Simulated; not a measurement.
**FeNi (Tetrataenite) under changes of volume**

One of the cells (11.491 Å³/atom); the others are scaled copies at fixed shape and fractional positions:

```
Ni Fe
1.0
     2.53300    0.00000    0.00000
     0.00000    2.53300    0.00000
     0.00000    0.00000    3.58200
Ni Fe
1 1
Direct
  0.50000 0.50000 0.50000
  0.00000 0.00000 0.00000
```

| Property | Result |
| --- | --- |
| Program | unnamed code |
| Functional | PBEsol |
| Potentials or basis | built-in PAW |
| Cutoff | 420 eV (not typed: the program's choice for these potentials) |
| k mesh | 10 × 10 × 8 |
| Occupations | fermi-dirac, width 0.05 eV |
| Spin | collinear spin, ferromagnetic start |
| Starting moments | [1.0, 3.0] μB |

```csv
volume (Å³/atom),energy over the lowest point (meV/atom),pressure (GPa),moment (μB per cell)
10.802,0.00,0.1,3.25
11.032,2.96,-4.3,3.27
11.261,12.00,-8.2,3.29
11.491,26.41,-11.6,3.31
11.721,?,?,?
11.951,68.44,-17.2,3.37
12.181,94.87,-19.5,3.40
```

Question: What does the run at 11.721 Å³/atom give?

Answer: Energy over the lowest point 45.43 meV/atom; pressure -14.6 GPa; moment 3.34 μB per cell.

Worked out: A Birch-Murnaghan fit of order 3 (a polynomial in V^(-2/3)) to the other rows has its minimum at 10.82 Å³/atom with B0 = V·E''(V) = 230 GPa and B' = 5.7 at fixed shape and positions, which overstates the stiffness. It gives 45.43 meV/atom at 11.721 Å³/atom, against the run's 45.43, and -dE/dV = -14.7 GPa, against -14.6. A parabola through the other rows of the moment, of slope 0.121 μB per Å³/atom there, gives 3.34 μB, against the run's 3.34.

Energies are extrapolated to zero smearing.

Caveats: the PAW data sets come from PBE, with cores solved anew for the run's functional, which leaves a small shift of forces and pressure.

Timing: 7 timed runs behind this (PBEsol single point; inputs of 2 atoms) took 6.6 to 8.3 s of wall time each (median 7.1 s), on 2 threads of Arm Neoverse V1. Launch command: `dft run input.yaml --threads 2 --pin off --max-ram 5632MiB --backend cpu --events-out ev --progress --plain --runs-dir out`. The hosts were shared, so the times are rough. The program was a development build.
